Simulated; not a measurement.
**F4Zr: molecular dynamics**

The plan is to follow the molecule's vibrations and see whether its bonds hold. The start is relaxed first. Runs: 150 steps of 1 fs at constant energy, with velocities drawn for 300 K; 150 steps of 1 fs under a Langevin thermostat, set from 2000 K to 500 K by a schedule.

Program: an electronic-structure code. Level of theory: RKS PBE0-D4/def2-SVP. These are calculated values, not measurements.

### 1 The starting structure

Bond lengths: Zr1–F2 1.980 Å, Zr1–F3 1.980 Å, Zr1–F4 1.979 Å, Zr1–F5 1.979 Å. Angles: F2–Zr1–F3 109.4°, F2–Zr1–F4 109.5°, F2–Zr1–F5 109.5°, F3–Zr1–F4 109.5°, F3–Zr1–F5 109.5°, F4–Zr1–F5 109.5°.

Coordinates:

```xyz
5

Zr    0.0000    0.0000    0.0000
F     0.0000    0.0000    1.9800
F     1.8671    0.0000   -0.6593
F    -0.9326    1.6157   -0.6593
F    -0.9326   -1.6157   -0.6593
```

### 2 Preparing the start

The input, input.yaml:

```yaml
crystal:
  periodic: [false, false, false]
  atoms:
    - { symbol: Zr, position_ang: [0.0, 0.0, 0.0] }
    - { symbol: F, position_ang: [0.0, 0.0, 1.98] }
    - { symbol: F, position_ang: [1.8671, 0.0, -0.6593] }
    - { symbol: F, position_ang: [-0.9326, 1.6157, -0.6593] }
    - { symbol: F, position_ang: [-0.9326, -1.6157, -0.6593] }
basis:
  gaussian: { orbitals: def2-SVP }
hamiltonian:
  xc: pbe0
  dispersion: d4
relax:
  f_tol: 0.02
  max_steps: 40
output:
  orbitals: {}
```

The run is started by

```
$ dft run input.yaml --threads 2 --pin off --max-ram 3072MiB --backend cpu --events-out ev --progress --plain --runs-dir out
```

The program printed, cut to the lines that bear on the results:

```text
Warning: RAYON_NUM_THREADS=2 ignored (pool sized by the plan → 2); use --threads N
[...]
Functional definition: PBE0
[...]
911 factors; integrals over basis functions are off by at most 3.2e-4 eV
[...]
mean field -12137.54905810 eV, -446.0467007591 hartree, gradient 4.8e-5 eV, S^2 0.000000; 0 other end points of the search recorded, 0 dependent functions left out
[...]
reference -12137.54911854 eV, -446.0467029802 hartree; 24, 24 occupied and 63, 63 virtual orbitals, 911 factors
relax step   1: F+E_penalty+E_count = -12137.61864372 eV  Δ(F+E_penalty+E_count) = +0.000e0 eV  max|allowed force component| = 2.300e0 eV/Å  Δτ_max = 0.0000 Å  (27 SCF iters, accepted)
[...]
relax step   2: F+E_penalty+E_count = -12138.00761711 eV  Δ(F+E_penalty+E_count) = -3.890e-1 eV  max|allowed force component| = 6.428e-1 eV/Å  Δτ_max = 0.1033 Å  (28 SCF iters, accepted)
[...]
relax step   3: F+E_penalty+E_count = -12138.03090276 eV  Δ(F+E_penalty+E_count) = -2.329e-2 eV  max|allowed force component| = 8.767e-3 eV/Å  Δτ_max = 0.0188 Å  (29 SCF iters, accepted)
911 factors; integrals over basis functions are off by at most 3.2e-4 eV
mean field -12137.95849999 eV, -446.0617474710 hartree, gradient 8.3e-6 eV, S^2 0.000000; 1 other end points of the search recorded, 0 dependent functions left out
[...]
reference -12137.95855933 eV, -446.0617496515 hartree; 24, 24 occupied and 63, 63 virtual orbitals, 911 factors
Total energy: -12138.03096209 eV, -446.0644104041 hartree
Atom 0 at     0.000416     0.000000     0.000431 Å, force     0.000109     0.000000    -0.000018 eV/Å
Atom 1 at     0.000119     0.000000     1.895701 Å, force     0.000093     0.000000    -0.008767 eV/Å
Atom 2 at     1.787364    -0.000000    -0.631153 Å, force    -0.008435    -0.000000     0.003039 eV/Å
Atom 3 at    -0.893000     1.547435    -0.631440 Å, force     0.004117    -0.006943     0.002872 eV/Å
Atom 4 at    -0.893000    -1.547435    -0.631440 Å, force     0.004117     0.006943     0.002872 eV/Å
Dipole moment:     0.000066    -0.000000     0.000023 e Å
```

Run time: 8.4 s. Hardware: 2 threads of Arm Neoverse V2, shared host; peak memory 0.16 GiB.

Relaxation path:

```
step  energy from step 1 (eV)  largest force component (eV/Å)
   1                   0.0000                          2.2995
   2                  -0.3890                          0.6428
   3                  -0.4123                          0.0088
```

Step 1 is the start.

After: Bond lengths: Zr1–F2 1.895 Å, Zr1–F3 1.895 Å, Zr1–F4 1.895 Å, Zr1–F5 1.895 Å. Angles: F2–Zr1–F3 109.5°, F2–Zr1–F4 109.5°, F2–Zr1–F5 109.5°, F3–Zr1–F4 109.5°, F3–Zr1–F5 109.5°, F4–Zr1–F5 109.5°.

### 3 Run 1

150 steps of 1 fs at constant energy, with velocities drawn for 300 K, from the relaxed start.

The input, input.yaml:

```yaml
crystal:
  periodic: [false, false, false]
  atoms:
    - { symbol: Zr, position_ang: [0.000416, 0.0, 0.000431] }
    - { symbol: F, position_ang: [0.000119, 0.0, 1.895701] }
    - { symbol: F, position_ang: [1.787364, 0.0, -0.631153] }
    - { symbol: F, position_ang: [-0.893, 1.547435, -0.63144] }
    - { symbol: F, position_ang: [-0.893, -1.547435, -0.63144] }
basis:
  gaussian: { orbitals: def2-SVP }
hamiltonian:
  xc: pbe0
  dispersion: d4
md:
  timestep: 1.0
  n_steps: 150
  ensemble: nve
  temperature: 300.0
  initial_velocities: maxwell_boltzmann
  seed: 551823
```

The run is started by

```
$ dft run input.yaml --threads 2 --pin off --max-ram 3072MiB --backend cpu --events-out ev --progress --plain --runs-dir out
```

The program printed, cut to the lines that bear on the results:

```text
Warning: RAYON_NUM_THREADS=2 ignored (pool sized by the plan → 2); use --threads N
[...]
Functional definition: PBE0
[...]
911 factors; integrals over basis functions are off by at most 3.2e-4 eV
[...]
mean field -12137.95850000 eV, -446.0617474713 hartree, gradient 2.4e-5 eV, S^2 0.000000; 0 other end points of the search recorded, 0 dependent functions left out
[...]
reference -12137.95855934 eV, -446.0617496518 hartree; 24, 24 occupied and 63, 63 virtual orbitals, 911 factors
md step     0: t =     0.00 fs  T =   300.0 K  F+E_penalty+E_count = -12138.03090276 eV  E_kin = 0.116334 eV  conserved = -12137.91456876 eV  (26 SCF iters)
[...]
md step    19: t =    19.00 fs  T =   193.5 K  F+E_penalty+E_count = -12137.98949224 eV  E_kin = 0.075032 eV  conserved = -12137.91446038 eV  (30 SCF iters)
[...]
md step    38: t =    38.00 fs  T =    45.2 K  F+E_penalty+E_count = -12137.93188286 eV  E_kin = 0.017534 eV  conserved = -12137.91434889 eV  (21 SCF iters)
[...]
md step    57: t =    57.00 fs  T =    17.9 K  F+E_penalty+E_count = -12137.92132419 eV  E_kin = 0.006959 eV  conserved = -12137.91436482 eV  (23 SCF iters)
[...]
md step    74: t =    74.00 fs  T =   165.9 K  F+E_penalty+E_count = -12137.97885784 eV  E_kin = 0.064321 eV  conserved = -12137.91453729 eV  (30 SCF iters)
md step    75: t =    75.00 fs  T =   160.8 K  F+E_penalty+E_count = -12137.97686499 eV  E_kin = 0.062342 eV  conserved = -12137.91452321 eV  (30 SCF iters)
```

### 4 More of the same log: dynamics from the start

Output, continued, cut to the lines that bear on the results:

```text
md step    76: t =    76.00 fs  T =   152.8 K  F+E_penalty+E_count = -12137.97376675 eV  E_kin = 0.059264 eV  conserved = -12137.91450290 eV  (30 SCF iters)
[...]
md step    94: t =    94.00 fs  T =   266.7 K  F+E_penalty+E_count = -12138.01799898 eV  E_kin = 0.103439 eV  conserved = -12137.91455964 eV  (30 SCF iters)
[...]
md step   112: t =   112.00 fs  T =   214.3 K  F+E_penalty+E_count = -12137.99752748 eV  E_kin = 0.083094 eV  conserved = -12137.91443378 eV  (23 SCF iters)
[...]
md step   130: t =   130.00 fs  T =   121.0 K  F+E_penalty+E_count = -12137.96126379 eV  E_kin = 0.046904 eV  conserved = -12137.91435944 eV  (22 SCF iters)
[...]
md step   148: t =   148.00 fs  T =    86.5 K  F+E_penalty+E_count = -12137.94797393 eV  E_kin = 0.033536 eV  conserved = -12137.91443781 eV  (23 SCF iters)
[...]
md step   149: t =   149.00 fs  T =    70.3 K  F+E_penalty+E_count = -12137.94168080 eV  E_kin = 0.027263 eV  conserved = -12137.91441741 eV  (23 SCF iters)
[...]
md step   150: t =   150.00 fs  T =    55.4 K  F+E_penalty+E_count = -12137.93588509 eV  E_kin = 0.021485 eV  conserved = -12137.91439964 eV  (28 SCF iters)
Total energy: -12137.93594434 eV, -446.0609185660 hartree
Atom 0 at     0.004730     0.015151    -0.000049 Å, force    -0.175429    -1.543952     0.238006 eV/Å
Atom 1 at     0.113714     0.035033     1.904976 Å, force    -0.216317    -0.010266    -0.359434 eV/Å
Atom 2 at     1.824330    -0.067188    -0.522111 Å, force    -0.051879     0.146488    -0.208157 eV/Å
Atom 3 at    -1.001920     1.454590    -0.643467 Å, force    -0.152425     0.720755    -0.195667 eV/Å
Atom 4 at    -0.955354    -1.495181    -0.735425 Å, force     0.596050     0.686975     0.525252 eV/Å
Dipole moment:     0.021362     0.099270    -0.007426 e Å
```

Run time: 5.3 min. Hardware: 2 threads of Arm Neoverse V2, shared host; peak memory 0.15 GiB.

### 5 What the atoms did

The trajectory, every 11 steps (energies from step 0):

```
time (fs)  T (K)  potential energy change (meV/atom)  total energy change (meV/atom)
      0.0    300                                 0.0                            0.00
     11.0    157                                11.1                            0.04
     22.0    221                                 6.1                            0.01
     33.0     80                                17.1                            0.04
     44.0    116                                14.3                            0.01
     55.0     40                                20.2                            0.03
     66.0     87                                16.5                            0.02
     77.0    143                                12.2                            0.02
     88.0    172                                10.0                            0.03
     99.0    247                                 4.1                            0.02
    110.0    194                                 8.3                            0.03
    121.0    255                                 3.5                            0.01
    132.0    113                                14.5                            0.04
    143.0    157                                11.1                            0.01
    150.0     55                                19.0                            0.03
```

time (fs), T (K) and a bar:
```
      0.0        300 ##############################
      7.0        213 #####################
     13.0        148 ##############
     20.0        205 ####################
     26.0        213 #####################
     33.0         80 #######
     39.0         53 ####
     46.0        131 #############
     52.0         86 ########
     59.0          9 
     65.0         69 ######
     72.0        165 ################
     78.0        132 #############
     85.0        120 ###########
     91.0        231 #######################
     98.0        257 ##########################
    104.0        190 ###################
    111.0        203 ####################
    117.0        263 ##########################
    124.0        213 #####################
    130.0        121 ############
    137.0        147 ##############
    143.0        157 ###############
    150.0         55 #####
```

Maxima of the velocity power spectrum (cm⁻¹, relative height; resolution about 440 cm⁻¹): 720 (81).

### 6 Positions and forces

Extended XYZ, with forces in eV/Å:

```xyz
5
time_fs=19.0 T=193 dE=0.0414
Zr    0.000    0.003   -0.001   -0.212   -1.009    0.106
F    -0.064   -0.018    1.906    0.122    0.060   -0.402
F     1.768    0.034   -0.694   -0.123   -0.041    0.165
F    -0.822    1.585   -0.615   -0.185    0.097   -0.077
F    -0.879   -1.614   -0.592    0.397    0.892    0.208
5
time_fs=38.0 T=45 dE=0.0990
Zr   -0.004   -0.015    0.001    0.380    1.794   -0.200
F    -0.108   -0.028    1.874    0.140    0.010    0.619
F     1.736    0.058   -0.732    0.295   -0.149    0.080
F    -0.779    1.626   -0.607   -0.069   -0.468    0.084
F    -0.826   -1.583   -0.535   -0.746   -1.188   -0.582
5
time_fs=56.0 T=28 dE=0.1058
Zr   -0.001    0.004   -0.003   -0.184   -1.529    0.319
F    -0.124   -0.033    1.906    0.231    0.107   -0.488
F     1.742    0.059   -0.749   -0.032   -0.086    0.230
F    -0.758    1.612   -0.594   -0.435    0.374   -0.215
F    -0.851   -1.658   -0.547    0.421    1.134    0.154
5
time_fs=75.0 T=161 dE=0.0540
Zr   -0.002   -0.009    0.001    0.105    0.917   -0.251
F    -0.103   -0.022    1.886    0.157    0.019    0.215
F     1.749    0.044   -0.729    0.007   -0.109    0.188
F    -0.796    1.624   -0.604    0.015   -0.522    0.109
F    -0.836   -1.601   -0.552   -0.285   -0.304   -0.261
5
time_fs=94.0 T=267 dE=0.0129
Zr    0.000   -0.001   -0.001   -0.007   -0.040    0.108
F    -0.053   -0.006    1.890    0.086    0.010    0.131
F     1.762    0.010   -0.678    0.247   -0.018   -0.002
F    -0.845    1.574   -0.607   -0.186    0.153   -0.118
F    -0.860   -1.574   -0.598   -0.140   -0.105   -0.119
5
time_fs=112.0 T=214 dE=0.0334
Zr    0.003    0.009    0.000   -0.220   -1.113    0.047
F     0.009    0.011    1.911   -0.009    0.012   -0.504
F     1.802   -0.025   -0.625   -0.309    0.077    0.089
F    -0.916    1.538   -0.623    0.014    0.101   -0.036
F    -0.906   -1.569   -0.660    0.523    0.923    0.405
5
time_fs=131.0 T=115 dE=0.0719
Zr    0.002   -0.004    0.002    0.284    1.642   -0.142
F     0.072    0.028    1.879   -0.116   -0.077    0.565
F     1.807   -0.051   -0.560    0.132    0.037   -0.177
F    -0.984    1.509   -0.643    0.372   -0.305    0.179
F    -0.900   -1.465   -0.681   -0.671   -1.298   -0.425
5
time_fs=150.0 T=55 dE=0.0950
Zr    0.005    0.015    0.000   -0.175   -1.544    0.238
F     0.114    0.035    1.905   -0.216   -0.010   -0.359
F     1.824   -0.067   -0.522   -0.052    0.146   -0.208
F    -1.002    1.455   -0.643   -0.152    0.721   -0.196
F    -0.955   -1.495   -0.735    0.596    0.687    0.525
```

On run 1: The temperature starts at 300 K and averages 179 K in the second half, where it ranges from 55 to 270 K. About half is expected from a start at a minimum: kinetic energy passes into potential energy until both shares match. The total energy strays from its start by at most 0.05 meV/atom, 0.4 % of the mean kinetic energy, so a step of 1 fs is short enough over this time. No bond forms or breaks.

(Continued in part 2 of 2.)
